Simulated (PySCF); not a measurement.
# CdSi (triplet) at other levels of theory

What do other methods print for CdSi (triplet)?

Program: PySCF 2.14.0. Level of theory: each script names its method and basis. These are calculated values, not measurements.

11 further runs of the same task are left out: 11 that didn't finish.

**1. The starting structure**

CdSi (triplet): 2 atoms, charge 0, spin multiplicity 3.

Bond lengths: Cd1–Si2 2.515 Å.

**2. The run that the others are compared with**

input.py

```python
from pyscf import gto, scf, mp

mol = gto.M(
    atom='Cd 0 0 0; Si 0 0 2.515',
    basis='crenbl',
    ecp={'Cd': 'crenbl', 'Si': 'crenbl'},
    charge=0,
    spin=2,
    symmetry=True,
    verbose=4,
)
mf = scf.UHF(mol)
mf.kernel()
mp.MP2(mf).kernel()
mf.dip_moment()
print('orbital energies (hartree):', [e[max(0, n-3):n+3].round(4) for e, n in zip(mf.mo_energy, mol.nelec)])
```

Launch:

```console
$ OMP_NUM_THREADS=1 python input.py
```

Output:

```text
[lines on the frontier levels of each cycle are left out]
PySCF version 2.14.0

[INPUT] verbose = 4
[INPUT] num. atoms = 2
[INPUT] num. electrons = 24
[INPUT] charge = 0
[INPUT] spin (= nelec alpha-beta = 2S) = 2
[INPUT] symmetry True subgroup None
[INPUT] Mole.unit = angstrom
[INPUT] Symbol           X                Y                Z      unit          X                Y                Z       unit  Magmom
[INPUT]  1 Cd     0.000000000000   0.000000000000   0.000000000000 AA    0.000000000000   0.000000000000   0.000000000000 Bohr   0.0
[INPUT]  2 Si     0.000000000000   0.000000000000   2.515000000000 AA    0.000000000000   0.000000000000   4.752661203281 Bohr   0.0

nuclear repulsion = 16.8326747012326
point group symmetry = Coov
symmetry origin: [0.         0.         1.07318156]
symmetry axis x: [1. 0. 0.]
symmetry axis y: [0. 1. 0.]
symmetry axis z: [0. 0. 1.]
num. orbitals of irrep A1 = 22
num. orbitals of irrep E1x = 13
num. orbitals of irrep E1y = 13
num. orbitals of irrep E2x = 4
num. orbitals of irrep E2y = 4
number of shells = 22
number of NR pGTOs = 56
number of NR cGTOs = 56
basis = crenbl
ecp = {'Cd': 'crenbl', 'Si': 'crenbl'}

******** <class 'pyscf.scf.uhf_symm.SymAdaptedUHF'> ********
method = SymAdaptedUHF
initial guess = minao
damping factor = 0
level_shift factor = 0
DIIS = <class 'pyscf.scf.diis.CDIIS'>
diis_start_cycle = 1
diis_space = 8
diis_damp = 0
SCF conv_tol = 1e-09
SCF conv_tol_grad = None
SCF max_cycles = 50
direct_scf = True
direct_scf_tol = 1e-13
number electrons alpha = 13  beta = 11
Freeze 0 electrons in irreps []
    24 free electrons in irreps A1 E1x E1y E2x E2y
Set gradient conv threshold to 3.16228e-05
init E= -134.423854548517

cycle= 1 E= -168.803194813433  delta_E= -34.4  |g|= 1.76  |ddm|= 6.69
cycle= 2 E= -168.816748587995  delta_E= -0.0136  |g|= 1.59  |ddm|= 3.47
cycle= 3 E= -169.589661170285  delta_E= -0.773  |g|= 0.106  |ddm|= 1.45
cycle= 4 E= -169.60301872465  delta_E= -0.0134  |g|= 0.039  |ddm|= 0.256
cycle= 5 E= -169.60765109461  delta_E= -0.00463  |g|= 0.0227  |ddm|= 0.113
cycle= 6 E= -169.610861661574  delta_E= -0.00321  |g|= 0.0147  |ddm|= 0.127
cycle= 7 E= -169.612691051425  delta_E= -0.00183  |g|= 0.0102  |ddm|= 0.112
cycle= 8 E= -169.613862157184  delta_E= -0.00117  |g|= 0.00614  |ddm|= 0.126
cycle= 9 E= -169.614339390483  delta_E= -0.000477  |g|= 0.00154  |ddm|= 0.133
cycle= 10 E= -169.614340642186  delta_E= -1.25e-06  |g|= 0.000843  |ddm|= 0.0124
cycle= 11 E= -169.614347218852  delta_E= -6.58e-06  |g|= 0.000319  |ddm|= 0.0207
cycle= 12 E= -169.614347896157  delta_E= -6.77e-07  |g|= 6.16e-05  |ddm|= 0.00453
cycle= 13 E= -169.614347903995  delta_E= -7.84e-09  |g|= 3.18e-05  |ddm|= 0.000495
cycle= 14 E= -169.614347907309  delta_E= -3.31e-09  |g|= 1.7e-05  |ddm|= 0.000153
cycle= 15 E= -169.614347908986  delta_E= -1.68e-09  |g|= 4.77e-06  |ddm|= 0.00016
cycle= 16 E= -169.614347909133  delta_E= -1.47e-10  |g|= 9.4e-07  |ddm|= 6.77e-05
Extra cycle  E= -169.614347909135  delta_E= -1.96e-12  |g|= 5.41e-07  |ddm|= 2.69e-06
converged SCF energy = -169.614347909135  <S^2> = 2.5521244  2S+1 = 3.3479094

******** <class 'pyscf.mp.ump2.UMP2'> ********
nocc = (np.int64(13), np.int64(11)), nmo = (56, 56)
E(UMP2) = -169.873709129264  E_corr = -0.259361220128717
E(SCS-UMP2) = -169.859197789467  E_corr = -0.244849880332269
E_corr(same-spin) = -0.0765964428717597
E_corr(oppo-spin) = -0.182764777256957
Dipole moment(X, Y, Z, Debye):  0.00000,  0.00000, -2.61512
orbital energies (hartree): [array([-0.338 , -0.2809, -0.2809,  0.0027,  0.0579,  0.0579]), array([-0.7668, -0.4656, -0.2986,  0.0199,  0.0199,  0.0295])]
```

Run time: 1.3 s. Hardware: 1 thread of Arm Neoverse V1, shared host; peak memory 0.16 GiB.

In short: E(SCF) = -169.614348 Eh, E(MP2) − E(SCF) = -0.25936 Eh, ⟨S²⟩ = 2.552, μ = 2.62 D (of the SCF density).

⟨S²⟩ = 2.55 against 2.00 for a pure state: the determinant is spin-contaminated. The bond length is a typed value, not an optimised one. The triplet is typed in the script; nothing here shows that it is the ground state.

**3. RHF**

Edit 1 changes SCF type: UHF → RHF.

input.py

```python
from pyscf import gto, scf, mp

mol = gto.M(
    atom='Cd 0 0 0; Si 0 0 2.515',
    basis='crenbl',
    ecp={'Cd': 'crenbl', 'Si': 'crenbl'},
    charge=0,
    spin=2,
    symmetry=True,
    verbose=4,
)
mf = scf.RHF(mol)
mf.kernel()
mp.MP2(mf).kernel()
mf.dip_moment()
print('orbital energies (hartree):', mf.mo_energy[..., max(0, mol.nelec[1]-3):mol.nelec[0]+3].round(4))
```

Launch:

```console
$ OMP_NUM_THREADS=1 python input.py
```

Output:

```text
PySCF version 2.14.0

[INPUT] verbose = 4
[INPUT] num. atoms = 2
[INPUT] num. electrons = 24
[INPUT] charge = 0
[INPUT] spin (= nelec alpha-beta = 2S) = 2
[INPUT] symmetry True subgroup None
[INPUT] Mole.unit = angstrom
[INPUT] Symbol           X                Y                Z      unit          X                Y                Z       unit  Magmom
[INPUT]  1 Cd     0.000000000000   0.000000000000   0.000000000000 AA    0.000000000000   0.000000000000   0.000000000000 Bohr   0.0
[INPUT]  2 Si     0.000000000000   0.000000000000   2.515000000000 AA    0.000000000000   0.000000000000   4.752661203281 Bohr   0.0

nuclear repulsion = 16.8326747012326
point group symmetry = Coov
symmetry origin: [0.         0.         1.07318156]
symmetry axis x: [1. 0. 0.]
symmetry axis y: [0. 1. 0.]
symmetry axis z: [0. 0. 1.]
num. orbitals of irrep A1 = 22
num. orbitals of irrep E1x = 13
num. orbitals of irrep E1y = 13
num. orbitals of irrep E2x = 4
num. orbitals of irrep E2y = 4
number of shells = 22
number of NR pGTOs = 56
number of NR cGTOs = 56
basis = crenbl
ecp = {'Cd': 'crenbl', 'Si': 'crenbl'}

******** <class 'pyscf.scf.hf_symm.SymAdaptedROHF'> ********
method = SymAdaptedROHF
initial guess = minao
damping factor = 0
level_shift factor = 0
DIIS = <class 'pyscf.scf.diis.CDIIS'>
diis_start_cycle = 1
diis_space = 8
diis_damp = 0
SCF conv_tol = 1e-09
SCF conv_tol_grad = None
SCF max_cycles = 50
direct_scf = True
direct_scf_tol = 1e-13
num. doubly occ = 11  num. singly occ = 2
Freeze 0 electrons in irreps []
    24 free electrons in irreps A1 E1x E1y E2x E2y
Set gradient conv threshold to 3.16228e-05
init E= -134.423854548517
HOMO (E1y) = -0.299134435877933  LUMO (E1y) = -0.299134435877933
cycle= 1 E= -168.803194813433  delta_E= -34.4  |g|= 2.45  |ddm|= 6.69
HOMO (E1y) = -0.0878723142433215  LUMO (A1) = -0.027660647758788
cycle= 2 E= -168.647886303473  delta_E= 0.155  |g|= 2.32  |ddm|= 3.55
HOMO (E1y) = -0.0261669026468212  LUMO (A1) = -0.0710862793315012
cycle= 3 E= -169.564167112564  delta_E= -0.916  |g|= 0.197  |ddm|= 1.74
HOMO (E1y) = -0.140102295090172  LUMO (A1) = -0.0252731295532769
cycle= 4 E= -169.592255435906  delta_E= -0.0281  |g|= 0.0837  |ddm|= 0.435
HOMO (E1y) = -0.102985607243358  LUMO (A1) = -0.0157140416385975
cycle= 5 E= -169.59795111282  delta_E= -0.0057  |g|= 0.0279  |ddm|= 0.164
HOMO (E1y) = -0.100694646457748  LUMO (A1) = -0.00987198903624176
cycle= 6 E= -169.600125108614  delta_E= -0.00217  |g|= 0.0151  |ddm|= 0.126
HOMO (E1y) = -0.099592258696064  LUMO (A1) = -0.0077786055775082
cycle= 7 E= -169.600598786907  delta_E= -0.000474  |g|= 0.00476  |ddm|= 0.0791
HOMO (E1y) = -0.0997581300793975  LUMO (A1) = -0.0064734372240709
cycle= 8 E= -169.600650679272  delta_E= -5.19e-05  |g|= 0.00134  |ddm|= 0.0226
HOMO (E1y) = -0.0998964948975001  LUMO (A1) = -0.00641603233366173
cycle= 9 E= -169.60065334317  delta_E= -2.66e-06  |g|= 0.000258  |ddm|= 0.00521
HOMO (E1y) = -0.100003238514276  LUMO (A1) = -0.00643939233543644
cycle= 10 E= -169.600653419239  delta_E= -7.61e-08  |g|= 4.21e-05  |ddm|= 0.000969
HOMO (E1y) = -0.0999976172098407  LUMO (A1) = -0.00643809117740624
cycle= 11 E= -169.600653421864  delta_E= -2.62e-09  |g|= 7.46e-06  |ddm|= 0.000134
HOMO (E1y) = -0.0999977397513403  LUMO (A1) = -0.00644086820269241
cycle= 12 E= -169.600653421943  delta_E= -7.85e-11  |g|= 1.45e-06  |ddm|= 3.1e-05
HOMO (E1y) = -0.099998146117346  LUMO (A1) = -0.00644087528121418
Extra cycle  E= -169.600653421945  delta_E= -2.44e-12  |g|= 7.46e-07  |ddm|= 3.89e-06
converged SCF energy = -169.600653421945

WARN: RMP2 method does not support ROHF method. ROHF object is converted to UHF object and UMP2 method is called.

******** <class 'pyscf.mp.ump2.UMP2'> ********
nocc = (np.int64(13), np.int64(11)), nmo = (56, 56)
E(UMP2) = -169.877582502877  E_corr = -0.276929080931768
E(SCS-UMP2) = -169.86471695116  E_corr = -0.26406352921528
E_corr(same-spin) = -0.0787515783494324
E_corr(oppo-spin) = -0.198177502582335
Dipole moment(X, Y, Z, Debye):  0.00000,  0.00000, -3.18558
orbital energies (hartree): [-0.7573 -0.551  -0.2972 -0.1    -0.1    -0.0064  0.059   0.059 ]
```

It took 1.2 s on 1 thread of Arm Neoverse V1, shared host.

Outcome: E(SCF) = -169.600653 Eh (+0.3726 eV from the base), 12 cycles, E(MP2) − E(SCF) = -0.27693 Eh, μ = 3.19 D (of the SCF density).

On these ROHF orbitals the MP2 class gives a UMP2 expression without the singles term, not ROMP2.

**4. Gradient**

Edit 2 changes step after the SCF: mp2 → gradient.

input.py: that of step 2 with these lines changed.

```diff
@@ -1,2 +1,2 @@
-from pyscf import gto, scf, mp
+from pyscf import gto, scf
 
@@ -13,3 +13,3 @@
 mf.kernel()
-mp.MP2(mf).kernel()
+mf.nuc_grad_method().kernel()
 mf.dip_moment()
```

Launch:

```console
$ OMP_NUM_THREADS=1 python input.py
```

Output:

```text
[lines on the frontier levels of each cycle are left out]
PySCF version 2.14.0

[INPUT] verbose = 4
[INPUT] num. atoms = 2
[INPUT] num. electrons = 24
[INPUT] charge = 0
[INPUT] spin (= nelec alpha-beta = 2S) = 2
[INPUT] symmetry True subgroup None
[INPUT] Mole.unit = angstrom
[INPUT] Symbol           X                Y                Z      unit          X                Y                Z       unit  Magmom
[INPUT]  1 Cd     0.000000000000   0.000000000000   0.000000000000 AA    0.000000000000   0.000000000000   0.000000000000 Bohr   0.0
[INPUT]  2 Si     0.000000000000   0.000000000000   2.515000000000 AA    0.000000000000   0.000000000000   4.752661203281 Bohr   0.0

nuclear repulsion = 16.8326747012326
point group symmetry = Coov
symmetry origin: [0.         0.         1.07318156]
symmetry axis x: [1. 0. 0.]
symmetry axis y: [0. 1. 0.]
symmetry axis z: [0. 0. 1.]
num. orbitals of irrep A1 = 22
num. orbitals of irrep E1x = 13
num. orbitals of irrep E1y = 13
num. orbitals of irrep E2x = 4
num. orbitals of irrep E2y = 4
number of shells = 22
number of NR pGTOs = 56
number of NR cGTOs = 56
basis = crenbl
ecp = {'Cd': 'crenbl', 'Si': 'crenbl'}

******** <class 'pyscf.scf.uhf_symm.SymAdaptedUHF'> ********
method = SymAdaptedUHF
initial guess = minao
damping factor = 0
level_shift factor = 0
DIIS = <class 'pyscf.scf.diis.CDIIS'>
diis_start_cycle = 1
diis_space = 8
diis_damp = 0
SCF conv_tol = 1e-09
SCF conv_tol_grad = None
SCF max_cycles = 50
direct_scf = True
direct_scf_tol = 1e-13
number electrons alpha = 13  beta = 11
Freeze 0 electrons in irreps []
    24 free electrons in irreps A1 E1x E1y E2x E2y
Set gradient conv threshold to 3.16228e-05
init E= -134.423854548517

cycle= 1 E= -168.803194813433  delta_E= -34.4  |g|= 1.76  |ddm|= 6.69
cycle= 2 E= -168.816748587995  delta_E= -0.0136  |g|= 1.59  |ddm|= 3.47
cycle= 3 E= -169.589661170285  delta_E= -0.773  |g|= 0.106  |ddm|= 1.45
cycle= 4 E= -169.60301872465  delta_E= -0.0134  |g|= 0.039  |ddm|= 0.256
cycle= 5 E= -169.60765109461  delta_E= -0.00463  |g|= 0.0227  |ddm|= 0.113
cycle= 6 E= -169.610861661574  delta_E= -0.00321  |g|= 0.0147  |ddm|= 0.127
cycle= 7 E= -169.612691051425  delta_E= -0.00183  |g|= 0.0102  |ddm|= 0.112
cycle= 8 E= -169.613862157184  delta_E= -0.00117  |g|= 0.00614  |ddm|= 0.126
cycle= 9 E= -169.614339390483  delta_E= -0.000477  |g|= 0.00154  |ddm|= 0.133
cycle= 10 E= -169.614340642186  delta_E= -1.25e-06  |g|= 0.000843  |ddm|= 0.0124
cycle= 11 E= -169.614347218852  delta_E= -6.58e-06  |g|= 0.000319  |ddm|= 0.0207
cycle= 12 E= -169.614347896157  delta_E= -6.77e-07  |g|= 6.16e-05  |ddm|= 0.00453
cycle= 13 E= -169.614347903995  delta_E= -7.84e-09  |g|= 3.18e-05  |ddm|= 0.000495
cycle= 14 E= -169.614347907309  delta_E= -3.31e-09  |g|= 1.7e-05  |ddm|= 0.000153
cycle= 15 E= -169.614347908986  delta_E= -1.68e-09  |g|= 4.77e-06  |ddm|= 0.00016
cycle= 16 E= -169.614347909133  delta_E= -1.47e-10  |g|= 9.4e-07  |ddm|= 6.77e-05
Extra cycle  E= -169.614347909135  delta_E= -1.96e-12  |g|= 5.41e-07  |ddm|= 2.69e-06
converged SCF energy = -169.614347909135  <S^2> = 2.5521244  2S+1 = 3.3479094

******** <class 'pyscf.grad.uhf.Gradients'> for <class 'pyscf.scf.uhf_symm.SymAdaptedUHF'> ********
unit = Eh/Bohr
--------------- SymAdaptedUHF gradients ---------------
         x                y                z
0 Cd     0.0000000000     0.0000000000     0.0207906162
1 Si     0.0000000000     0.0000000000    -0.0207906162
----------------------------------------------
Dipole moment(X, Y, Z, Debye):  0.00000,  0.00000, -2.61512
orbital energies (hartree): [array([-0.338 , -0.2809, -0.2809,  0.0027,  0.0579,  0.0579]), array([-0.7668, -0.4656, -0.2986,  0.0199,  0.0199,  0.0295])]
```

Run time: 1.6 s. Hardware: 1 thread of Arm Neoverse V1, shared host.

This run: E(SCF) = -169.614348 Eh (no change), ⟨S²⟩ = 2.552, μ = 2.62 D, gradient on the second atom -0.0208 Eh/bohr.

[end of part 1 of 4]
